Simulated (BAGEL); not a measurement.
# RI-MP2/cc-pVDZ (density fitting with qzvpp-jkfit) run of CH4FGa (SMILES [CH3][GaH][F])

What is the energy change on altering one bond length of CH4FGa at RI-MP2/cc-pVDZ (density fitting with qzvpp-jkfit)? 

The results are computed with BAGEL 1.2.2.

2 further runs of the same task are left out: 1 that didn't finish, 1 set aside as unsound or not needed.

### 1 The structure to begin with

CH4FGa: 7 atoms, total charge 0, spin state singlet. SMILES: `[CH3][GaH][F]`. Geometry: relaxed at PBE0-D4/def2-TZVP.

Bond lengths: C1–Ga2 1.950 Å, Ga2–F3 1.767 Å, C1–H4 1.093 Å, C1–H5 1.091 Å, C1–H6 1.091 Å, Ga2–H7 1.559 Å. Angles: C1–Ga2–F3 114.1°, C1–Ga2–H7 133.5°, F3–Ga2–H7 112.5°, Ga2–C1–H4 109.4°, Ga2–C1–H5 110.1°, Ga2–C1–H6 111.7°, H4–C1–H5 108.0°, H4–C1–H6 107.9°, H5–C1–H6 109.6°.

### 2 The energy at RI-MP2/cc-pVDZ (density fitting with qzvpp-jkfit)

Contents of input.json:

```json
{ "bagel": [

{
  "title": "molecule",
  "basis": "cc-pvdz.json",
  "df_basis": "qzvpp-jkfit",
  "angstrom": "true",
  "geometry": [
    { "atom": "C", "xyz": [      -0.636400,       0.652900,      -0.190800 ] },
    { "atom": "Ga", "xyz": [       0.635100,      -0.796500,       0.098700 ] },
    { "atom": "F", "xyz": [       1.908900,      -0.415700,       1.262200 ] },
    { "atom": "H", "xyz": [      -1.465200,       0.555000,       0.515700 ] },
    { "atom": "H", "xyz": [      -0.154100,       1.614900,      -0.013500 ] },
    { "atom": "H", "xyz": [      -1.050800,       0.631100,      -1.199700 ] },
    { "atom": "H", "xyz": [       0.762400,      -2.241700,      -0.472600 ] }
  ]
},

{ "title": "hf" },

{ "title": "mp2", "ncore": 11 }

]}
```

The basis set cc-pVDZ is read from a file made from the Basis Set Exchange's data (not shown).

Run with:

```
$ BAGEL_NUM_THREADS=1 BAGEL input.json > input.out
```

What it wrote:

```text
* using 1 threads per process

  ===============================================================
  ===============================================================

  *** Geometry ***

  { "atom" : "C", "xyz" : [     -1.202622,      1.233802,     -0.360560 ] },
  { "atom" : "Ga", "xyz" : [      1.200165,     -1.505167,      0.186516 ] },
  { "atom" : "F", "xyz" : [      3.607298,     -0.785559,      2.385212 ] },
  { "atom" : "H", "xyz" : [     -2.768827,      1.048798,      0.974532 ] },
  { "atom" : "H", "xyz" : [     -0.291207,      3.051719,     -0.025511 ] },
  { "atom" : "H", "xyz" : [     -1.985724,      1.192606,     -2.267104 ] },
  { "atom" : "H", "xyz" : [      1.440727,     -4.236199,     -0.893085 ] },

  Number of auxiliary basis functions:      490

  Since a DF basis is specified, we compute 2- and 3-index integrals:
    o Being stored without compression. Storage requirement is 0.022 GB

  Number of basis functions:       75
  Number of electrons      :       50

    * METHOD: MOLECULE                             0.25

  *** RHF ***

  === Nuclear Repulsion ===
   189.8512506167

      * DIIS with orbital gradients will be used.

  === RHF iteration (cc-pvdz.json) ===
      0      -2062.67600386          0.01777474           0.06
      1      -2062.81742495          0.01104537           0.06
      2      -2062.89353097          0.00162812           0.06
      3      -2062.89518408          0.00068618           0.06
      4      -2062.89545689          0.00007408           0.06
      5      -2062.89546223          0.00001856           0.06
      6      -2062.89546256          0.00000490           0.06
      7      -2062.89546258          0.00000114           0.06
      8      -2062.89546258          0.00000053           0.06
      9      -2062.89546258          0.00000012           0.06
     10      -2062.89546258          0.00000003           0.06
     11      -2062.89546258          0.00000001           0.06
     12      -2062.89546258          0.00000000           0.06
    * SCF iteration converged.

    * Permanent dipole moment:
           (    0.918716,    -0.002361,     0.701866) a.u.

    * METHOD: HF                                   0.92

  *** RHF ***

  === Nuclear Repulsion ===
   189.8512506167

      * DIIS with orbital gradients will be used.

  === RHF iteration (cc-pvdz.json) ===
      0      -2062.89546258          0.00000000           0.06
    * SCF iteration converged.

    * Permanent dipole moment:
           (    0.918716,    -0.002361,     0.701866) a.u.

  === DF-MP2 calculation ===

    * freezing 11 orbitals
    * 3-index integral transformation done
    * assembly done

      MP2 correlation energy:   -0.4224512780      0.03

      MP2 total energy:       -2063.3179138596

    * METHOD: MP2                                  0.16

  ===============================================================
```

It took 1.4 s on 1 thread of Arm Neoverse V1, shared host; peak memory 0.11 GiB.

### 3 The distorted shape, same level

Contents of mp2.json:

```json
{ "bagel" : [

{
  "title" : "molecule",
  "basis" : "cc-pvdz.json",
  "df_basis" : "qzvpp-jkfit",
  "angstrom" : true,
  "geometry" : [
    { "atom" : "C", "xyz" : [   -0.387750,    0.682271,   -0.402758 ] },
    { "atom" : "Ga", "xyz" : [    0.883750,   -0.767129,   -0.113258 ] },
    { "atom" : "F", "xyz" : [    2.157550,   -0.386329,    1.050242 ] },
    { "atom" : "H", "xyz" : [   -1.465200,    0.555000,    0.515700 ] },
    { "atom" : "H", "xyz" : [    0.094550,    1.644271,   -0.225458 ] },
    { "atom" : "H", "xyz" : [   -0.802150,    0.660471,   -1.411658 ] },
    { "atom" : "H", "xyz" : [    1.011050,   -2.212329,   -0.684558 ] }
  ]
},
{ "title" : "hf" },
{ "title" : "mp2", "ncore" : 11 }

]}
```

The basis set cc-pVDZ is read from a file made from the Basis Set Exchange's data (not shown).

Run with:

```
$ BAGEL_NUM_THREADS=1 BAGEL mp2.json > mp2.out
```

What it wrote:

```text
* using 1 threads per process

  ===============================================================
  ===============================================================

  *** Geometry ***

  { "atom" : "C", "xyz" : [     -0.732741,      1.289305,     -0.761102 ] },
  { "atom" : "Ga", "xyz" : [      1.670045,     -1.449664,     -0.214027 ] },
  { "atom" : "F", "xyz" : [      4.077179,     -0.730056,      1.984670 ] },
  { "atom" : "H", "xyz" : [     -2.768827,      1.048798,      0.974532 ] },
  { "atom" : "H", "xyz" : [      0.178674,      3.107222,     -0.426054 ] },
  { "atom" : "H", "xyz" : [     -1.515844,      1.248109,     -2.667647 ] },
  { "atom" : "H", "xyz" : [      1.910608,     -4.180696,     -1.293627 ] },

  Number of auxiliary basis functions:      490

  Since a DF basis is specified, we compute 2- and 3-index integrals:
    o Being stored without compression. Storage requirement is 0.022 GB

  Number of basis functions:       75
  Number of electrons      :       50

    * METHOD: MOLECULE                             0.24

  *** RHF ***

  === Nuclear Repulsion ===
   188.4744639627

      * DIIS with orbital gradients will be used.

  === RHF iteration (cc-pvdz.json) ===
      0      -2062.64292484          0.01682611           0.06
      1      -2062.77732756          0.01095099           0.06
      2      -2062.85377422          0.00154363           0.06
      3      -2062.85535895          0.00065775           0.06
      4      -2062.85561144          0.00008064           0.06
      5      -2062.85561879          0.00002116           0.06
      6      -2062.85561936          0.00000604           0.06
      7      -2062.85561941          0.00000174           0.06
      8      -2062.85561941          0.00000078           0.06
      9      -2062.85561941          0.00000019           0.06
     10      -2062.85561941          0.00000004           0.06
     11      -2062.85561941          0.00000001           0.06
     12      -2062.85561941          0.00000000           0.06
    * SCF iteration converged.

    * Permanent dipole moment:
           (    0.820281,     0.000407,     0.778718) a.u.

    * METHOD: HF                                   0.94

  *** RHF ***

  === Nuclear Repulsion ===
   188.4744639627

      * DIIS with orbital gradients will be used.

  === RHF iteration (cc-pvdz.json) ===
      0      -2062.85561941          0.00000000           0.06
    * SCF iteration converged.

    * Permanent dipole moment:
           (    0.820281,     0.000407,     0.778718) a.u.

  === DF-MP2 calculation ===

    * freezing 11 orbitals
    * 3-index integral transformation done
    * assembly done

      MP2 correlation energy:   -0.4259204335      0.03

      MP2 total energy:       -2063.2815398442

    * METHOD: MP2                                  0.16

  ===============================================================
```

Run time: 1.5 s. Hardware: 1 thread of Arm Neoverse V1, shared host; peak memory 0.11 GiB.

### 4 Outcome

At RI-MP2/cc-pVDZ (density fitting with qzvpp-jkfit), 11 core orbitals frozen:

```
                                                         quantity           value
                                        first shape: total energy  -2063.31791 Eh
        first shape: correlation energy (11 core orbitals frozen)      -422.5 mEh
                                    distorted shape: total energy  -2063.28154 Eh
    distorted shape: correlation energy (11 core orbitals frozen)      -425.9 mEh
energy change with the C1–H4 bond stretched from 1.093 to 1.421 Å        0.990 eV
```

In words: With the C1–H4 bond stretched from 1.093 to 1.421 Å the energy rises by 0.99 eV (95.5 kJ/mol). The first shape isn't relaxed at this level, so the change isn't measured from a minimum.
